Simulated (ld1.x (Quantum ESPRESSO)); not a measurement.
# Pseudopotential generation for Cm: TM, PBEsol, part 2 of 2

Aim: build the potential from the settings below, then test how well it stands in for the atom: other configurations, scattering, ghost states and the plane-wave cutoff that it needs.

ld1.x (Quantum ESPRESSO) 7.5; PBEsol, scalar-relativistic. Earlier steps stand in the parts before.

### Step 3. Configuration tests

Cm.test.in

```
 &input
   title='Cm', zed=96., rel=1, dft='PBESOL', iswitch=2,
   config='[Rn] 5f7 6d1 7s0 7p0'
 /
 &test
   file_pseudo='Cm.UPF', nconf=8,
   configts(1)='5f7 6s2 6p6 6d1 7s0 7p0',
   configts(2)='5f7 6s2 6p6 6d1 7s2 7p0',
   configts(3)='5f7 6s2 6p6 6d1 7s1 7p0',
   configts(4)='5f7 6s2 6p6 6d0 7s0 7p0',
   configts(5)='5f7 6s2 6p6 6d1 7s0 7p1',
   configts(6)='5f7 6s2 6p6 6d1.5 7s1.5 7p0',
   configts(7)='5f7 6s2 6p6 6d2 7s0 7p0',
   configts(8)='5f7 6s2 6p6 6d1 7s1 7p1'
 /
```

Command:

```
$ ld1.x < Cm.test.in > Cm.test.out
```

Cm.test.out, the pseudopotential blocks, each with the warnings that came before it:

```text
     ---------------------- Testing the pseudopotential ----------------------

     Cm
     scalar relativistic calculation

     atomic number is 96.00   valence charge is 18.00
     dft =PBESOL   lsd =0 sic =0 latt =0  beta=0.20 tr2=1.0E-14
     mesh =1295 r(mesh) = 100.54967 xmin = -7.00 dx = 0.01250

     n l     nl             e AE (Ry)        e PS (Ry)    De AE-PS (Ry)
     4 3     5F   1( 7.00)       -1.51942       -1.51942        0.00000
     1 0     6S   1( 2.00)       -5.14766       -5.14767        0.00001
     2 1     6P   1( 6.00)       -2.92835       -2.92837        0.00002
     3 2     6D   1( 1.00)       -1.06583       -1.06583        0.00000
     2 0     7S   1( 0.00)       -1.16038       -1.27674        0.11636  !
     3 1     7P   1( 0.00)       -0.76060       -0.76750        0.00689  !

     eps = 9.0E-15  iter = 23

     Etot =  -62435.007173 Ry,  -31217.503586 Ha, -849471.547726 eV
     Etotps =  -190.625326 Ry,     -95.312663 Ha,   -2593.589692 eV

     Ekin =     118.545315 Ry,      59.272658 Ha,    1612.891182 eV
     Encl =    -359.211545 Ry,    -179.605773 Ha,   -4887.322048 eV
     Ehrt =     154.717032 Ry,      77.358516 Ha,    2105.032457 eV
     Ecxc =     -21.873350 Ry,     -10.936675 Ha,    -297.602094 eV
     (Ecc =      -1.297419 Ry,      -0.648709 Ha,     -17.652282 eV)
     Epseu=     -82.802778 Ry,     -41.401389 Ha,   -1126.589189 eV

     ---------------------- End of pseudopotential test ----------------------

     Warning: convergence not achieved
     Warning: n=1, l=0 expected 0 nodes, found 1
     ---------------------- Testing the pseudopotential ----------------------

     Cm
     [...]
     n l     nl             e AE (Ry)        e PS (Ry)    De AE-PS (Ry)
     4 3     5F   1( 7.00)       -0.50037       -0.40615       -0.09422  !
     1 0     6S   1( 2.00)       -4.12400       -4.03926       -0.08474  !
     2 1     6P   1( 6.00)       -1.90919       -1.84024       -0.06895  !
     3 2     6D   1( 1.00)       -0.14932       -0.11138       -0.03794  !
     2 0     7S   1( 2.00)       -0.33498       -0.36753        0.03255  !
     3 1     7P   1( 0.00)       -0.07955       -0.06553       -0.01402  !

     eps = 7.1E-12  iter =201

     Etot =  -62436.475994 Ry,  -31218.237997 Ha, -849491.532050 eV
     Etotps =  -192.227603 Ry,     -96.113801 Ha,   -2615.389775 eV
     dEtot_ae =      -1.468821 Ry
     dEtot_ps =      -1.602277 Ry,   Delta E=       0.133456 Ry

     [...]
     ---------------------- End of pseudopotential test ----------------------

     Warning: convergence not achieved
     ---------------------- Testing the pseudopotential ----------------------

     Cm
     [...]
     n l     nl             e AE (Ry)        e PS (Ry)    De AE-PS (Ry)
     4 3     5F   1( 7.00)       -0.97332       -0.91200       -0.06133  !
     1 0     6S   1( 2.00)       -4.59854       -4.54361       -0.05493  !
     2 1     6P   1( 6.00)       -2.38313       -2.33870       -0.04442  !
     3 2     6D   1( 1.00)       -0.57819       -0.55058       -0.02761  !
     2 0     7S   1( 1.00)       -0.72878       -0.79104        0.06226  !
     3 1     7P   1( 0.00)       -0.39938       -0.38711       -0.01227  !

     eps = 5.0E-14  iter =201

     Etot =  -62435.948403 Ry,  -31217.974201 Ha, -849484.353814 eV
     Etotps =  -191.654201 Ry,     -95.827101 Ha,   -2607.588248 eV
     dEtot_ae =      -0.941230 Ry
     dEtot_ps =      -1.028875 Ry,   Delta E=       0.087645 Ry

     [...]
     ---------------------- End of pseudopotential test ----------------------

     ---------------------- Testing the pseudopotential ----------------------

     Cm
     [...]
     n l     nl             e AE (Ry)        e PS (Ry)    De AE-PS (Ry)
     4 3     5F   1( 7.00)       -2.25877       -2.25675       -0.00202
     1 0     6S   1( 2.00)       -5.89396       -5.89272       -0.00124
     2 1     6P   1( 6.00)       -3.65394       -3.65482        0.00088
     3 2     6D   1( 0.00)       -1.69603       -1.69721        0.00119
     2 0     7S   1( 0.00)       -1.69916       -1.85835        0.15919  !
     3 1     7P   1( 0.00)       -1.20874       -1.22133        0.01259  !

     eps = 4.0E-15  iter = 98

     Etot =  -62433.632362 Ry,  -31216.816181 Ha, -849452.842467 eV
     Etotps =  -189.249497 Ry,     -94.624749 Ha,   -2574.870585 eV
     dEtot_ae =       1.374811 Ry
     dEtot_ps =       1.375829 Ry,   Delta E=      -0.001018 Ry

     [...]
     ---------------------- End of pseudopotential test ----------------------

     ---------------------- Testing the pseudopotential ----------------------

     Cm
     [...]
     n l     nl             e AE (Ry)        e PS (Ry)    De AE-PS (Ry)
     4 3     5F   1( 7.00)       -1.08579       -1.08059       -0.00520  !
     1 0     6S   1( 2.00)       -4.71339       -4.70848       -0.00490
     2 1     6P   1( 6.00)       -2.49525       -2.49096       -0.00429
     3 2     6D   1( 1.00)       -0.66275       -0.65986       -0.00289
     2 0     7S   1( 0.00)       -0.79500       -0.88916        0.09416  !
     3 1     7P   1( 1.00)       -0.46029       -0.46283        0.00253

     eps = 5.0E-15  iter = 97

     Etot =  -62435.616402 Ry,  -31217.808201 Ha, -849479.836706 eV
     Etotps =  -191.239322 Ry,     -95.619661 Ha,   -2601.943527 eV
     dEtot_ae =      -0.609229 Ry
     dEtot_ps =      -0.613996 Ry,   Delta E=       0.004767 Ry

     [...]
     ---------------------- End of pseudopotential test ----------------------

     Warning: convergence not achieved
     ---------------------- Testing the pseudopotential ----------------------

     Cm
     [...]
     n l     nl             e AE (Ry)        e PS (Ry)    De AE-PS (Ry)
     4 3     5F   1( 7.00)       -0.47094       -0.40393       -0.06701  !
     1 0     6S   1( 2.00)       -4.09296       -4.03306       -0.05990  !
     2 1     6P   1( 6.00)       -1.88098       -1.83210       -0.04888  !
     3 2     6D   1( 1.50)       -0.13413       -0.10770       -0.02643  !
     2 0     7S   1( 1.50)       -0.32448       -0.36598        0.04150  !
     3 1     7P   1( 0.00)       -0.07671       -0.06748       -0.00922  !

     eps = 7.1E-13  iter =201

     Etot =  -62436.382063 Ry,  -31218.191031 Ha, -849490.254058 eV
     Etotps =  -192.098982 Ry,     -96.049491 Ha,   -2613.639799 eV
     dEtot_ae =      -1.374890 Ry
     dEtot_ps =      -1.473656 Ry,   Delta E=       0.098766 Ry

     [...]
     ---------------------- End of pseudopotential test ----------------------

     Warning: convergence not achieved
     ---------------------- Testing the pseudopotential ----------------------

     Cm
     [...]
     n l     nl             e AE (Ry)        e PS (Ry)    De AE-PS (Ry)
     4 3     5F   1( 7.00)       -0.88241       -0.88430        0.00189
     1 0     6S   1( 2.00)       -4.50385       -4.50547        0.00162
     2 1     6P   1( 6.00)       -2.29596       -2.29604        0.00009
     3 2     6D   1( 2.00)       -0.51949       -0.51936       -0.00013
     2 0     7S   1( 0.00)       -0.68372       -0.76842        0.08470  !
     3 1     7P   1( 0.00)       -0.37103       -0.37464        0.00361

     eps = 3.7E-13  iter =201

     Etot =  -62435.791021 Ry,  -31217.895511 Ha, -849482.212524 eV
     Etotps =  -191.409333 Ry,     -95.704667 Ha,   -2604.256650 eV
     dEtot_ae =      -0.783848 Ry
     dEtot_ps =      -0.784007 Ry,   Delta E=       0.000159 Ry

     [...]
     ---------------------- End of pseudopotential test ----------------------

     ---------------------- Testing the pseudopotential ----------------------

     Cm
     [...]
     n l     nl             e AE (Ry)        e PS (Ry)    De AE-PS (Ry)
     4 3     5F   1( 7.00)       -0.61660       -0.56214       -0.05446  !
     1 0     6S   1( 2.00)       -4.24207       -4.19341       -0.04866  !
     2 1     6P   1( 6.00)       -2.02596       -1.98697       -0.03899  !
     3 2     6D   1( 1.00)       -0.23727       -0.21585       -0.02142  !
     2 0     7S   1( 1.00)       -0.40594       -0.46308        0.05714  !
     3 1     7P   1( 1.00)       -0.13333       -0.12756       -0.00577  !

     eps = 7.3E-15  iter = 82

     Etot =  -62436.211982 Ry,  -31218.105991 Ha, -849487.939989 eV
     Etotps =  -191.908802 Ry,     -95.954401 Ha,   -2611.052272 eV
     dEtot_ae =      -1.204809 Ry
     dEtot_ps =      -1.283476 Ry,   Delta E=       0.078667 Ry

     [...]
     ---------------------- End of pseudopotential test ----------------------
```

Excitation and ionisation energies from 5f7 6s2 6p6 6d1 7s0 7p0, with the error of the potential. A star marks tests that logged a warning.

| valence configuration | charge | ΔE all-electron (eV) | error AE − PS (meV) |
| --- | --- | --- | --- |
| 5f7 6s2 6p6 6d1 7s2 7p0 * | 0 | -19.984 | +1816 |
| 5f7 6s2 6p6 6d1 7s1 7p0 * | +1 | -12.806 | +1192 |
| 5f7 6s2 6p6 6d0 7s0 7p0 | +3 | 18.705 | -14 |
| 5f7 6s2 6p6 6d1 7s0 7p1 | +1 | -8.289 | +65 |
| 5f7 6s2 6p6 6d1.5 7s1.5 7p0 * | 0 | -18.706 | +1344 |
| 5f7 6s2 6p6 6d2 7s0 7p0 * | +1 | -10.665 | +2.2 |
| 5f7 6s2 6p6 6d1 7s1 7p1 | 0 | -16.392 | +1070 |

### Step 4. Scattering by logarithmic derivatives

Taken from the files of the generation run. The phase is arctan(r·u′/u) with u = r·R, unwrapped, with energies in Ry. A pole is an energy at which the radial function vanishes at the test radius. The pseudo phase is shifted by a multiple of π to meet the all-electron one at the reference energy. Levels narrower than the energy grid can be missing from the poles. The last column is the largest difference on the grid between −1 and +1 Ry.

```tsv
channel	radius (bohr)	reference (Ry)	poles AE	poles PS	window around the reference with phases within 0.05 rad (Ry)	largest difference near zero (rad)
s	2.94	-5.15	-5.11, 1.31	-5.11, 0.01, 4.22	below -2.1	0.438
p	2.94	-2.93	-2.73, 3.26	-2.73, 2.63	below -0.5	0.256
d	2.94	-1.07	-0.17	-0.18	below 1.6	0.011
f	2.94	-1.52	-1.46, 2.96	-1.46, 3.54	below 0.1	0.312
```

Phases (rad) along the scan:

| E (Ry) | s AE | s PS | p AE | p PS |
| --- | --- | --- | --- | --- |
| -7.00 | 1.415 | 1.415 | 1.421 | 1.421 |
| -6.48 | 1.405 | 1.404 | 1.412 | 1.412 |
| -5.96 | 1.388 | 1.388 | 1.402 | 1.402 |
| -5.44 | 1.341 | 1.341 | 1.388 | 1.388 |
| -4.92 | -1.710 | -1.710 | 1.370 | 1.370 |
| -4.40 | -1.762 | -1.763 | 1.343 | 1.343 |
| -3.88 | -1.792 | -1.794 | 1.293 | 1.292 |
| -3.36 | -1.829 | -1.832 | 1.106 | 1.105 |
| -2.84 | -1.881 | -1.890 | -1.472 | -1.472 |
| -2.32 | -1.971 | -1.997 | -1.716 | -1.717 |
| -1.80 | -2.165 | -2.284 | -1.800 | -1.803 |
| -1.28 | -2.778 | -3.480 | -1.887 | -1.894 |
| -0.76 | -3.971 | -4.409 | -2.029 | -2.050 |
| -0.24 | -4.418 | -4.647 | -2.373 | -2.469 |
| 0.28 | -4.577 | -4.774 | -3.391 | -3.647 |
| 0.80 | -4.659 | -4.905 | -4.202 | -4.312 |
| 1.32 | -4.713 | -5.211 | -4.461 | -4.523 |
| 1.84 | -4.756 | -6.855 | -4.575 | -4.623 |
| 2.36 | -4.796 | -7.568 | -4.641 | -4.686 |
| 2.88 | -4.840 | -7.720 | -4.686 | -4.736 |
| 3.40 | -4.896 | -7.790 | -4.721 | -4.786 |
| 3.92 | -4.985 | -7.834 | -4.753 | -4.849 |
| 4.44 | -5.172 | -7.868 | -4.785 | -4.964 |
| 4.96 | -5.787 | -7.898 | -4.820 | -5.367 |

### Step 5. Cutoff and ghost test in a Bessel basis

A separate test, outside the generator: the pseudo-atom's Hamiltonian at the reference potential is diagonalised in spherical Bessel functions j_l(qr) that vanish at 20 bohr, with q² up to the cutoff.

All-electron valence levels (Ry): 6s -5.1477, 7s -1.1604, 6p -2.9284, 7p -0.7606, 5f -1.5194, 6d -1.0658. The lowest levels of each channel (Ry) by cutoff; the last column sums, over occupied levels, occupation times the distance from the level at 400 Ry. A positive value at high cutoff is not a bound level.

| cutoff (Ry) | s #1 | s #2 | p #1 | p #2 | f #1 | d #1 | Σ f·Δε (mRy) |
| --- | --- | --- | --- | --- | --- | --- | --- |
| 8 | -4.8587 | -1.2666 | -2.8251 | -0.7530 | -0.3402 | -1.0485 | 9469.8 |
| 15 | -5.0326 | -1.2760 | -2.8527 | -0.7616 | -0.3466 | -1.0657 | 8893.9 |
| 30 | -5.1256 | -1.2767 | -2.9232 | -0.7671 | -0.3637 | -1.0658 | 8165.6 |
| 45 | -5.1430 | -1.2767 | -2.9252 | -0.7673 | -0.6516 | -1.0658 | 6102.8 |
| 60 | -5.1467 | -1.2767 | -2.9278 | -0.7675 | -1.1834 | -1.0658 | 2357.4 |
| 90 | -5.1476 | -1.2767 | -2.9282 | -0.7675 | -1.5047 | -1.0658 | 104.0 |
| 110 | -5.1476 | -1.2767 | -2.9283 | -0.7675 | -1.5187 | -1.0658 | 5.0 |
| 140 | -5.1476 | -1.2767 | -2.9284 | -0.7675 | -1.5193 | -1.0658 | 1.1 |
| 160 | -5.1477 | -1.2767 | -2.9284 | -0.7675 | -1.5193 | -1.0658 | 0.8 |
| 200 | -5.1477 | -1.2767 | -2.9284 | -0.7675 | -1.5194 | -1.0658 | 0.1 |
| 400 | -5.1477 | -1.2767 | -2.9284 | -0.7675 | -1.5194 | -1.0658 | 0.0 |

The sum stays within 10 mRy from 110 Ry and within 1 mRy from 160 Ry. The sum leaves out empty levels, which can need more. Ghost test: no level below the all-electron spectrum of its channel (s, p, f, d tested).

### Step 6. Results

The summary covers parts 1 to 2.

| quantity | value |
| --- | --- |
| cutoffs for 10 and 1 mRy, occupied levels | 110 Ry and 160 Ry |
| bound ghosts | none found |
| largest test error (AE − PS) | +1816 meV, for 5f7 6s2 6p6 6d1 7s2 7p0 (one of 4 tests with a warning) |
| largest phase difference near zero energy, channels read | 0.438 rad |

What this shows: The worst unpolarised test, 5f7 6s2 6p6 6d1 7s2 7p0, is off by 1816 meV on 20.0 eV; by total energies transferability rates as poor. It counts as hard, with 110 Ry needed at the looser tolerance. The slowest occupied level is 5f: taken alone it needs 110 Ry to come within 1 mRy, against 60 Ry for 6s. No bound ghost shows below the valence levels. Near zero energy the largest phase difference among the channels read is 0.44 rad, in the s channel. These are tests on the free atom; a crystal test is still owed.

Timing: the calculation behind this needed 4.6 s of wall time on one thread of Intel Xeon 6975P-C. The machine was shared, so the time is rough.
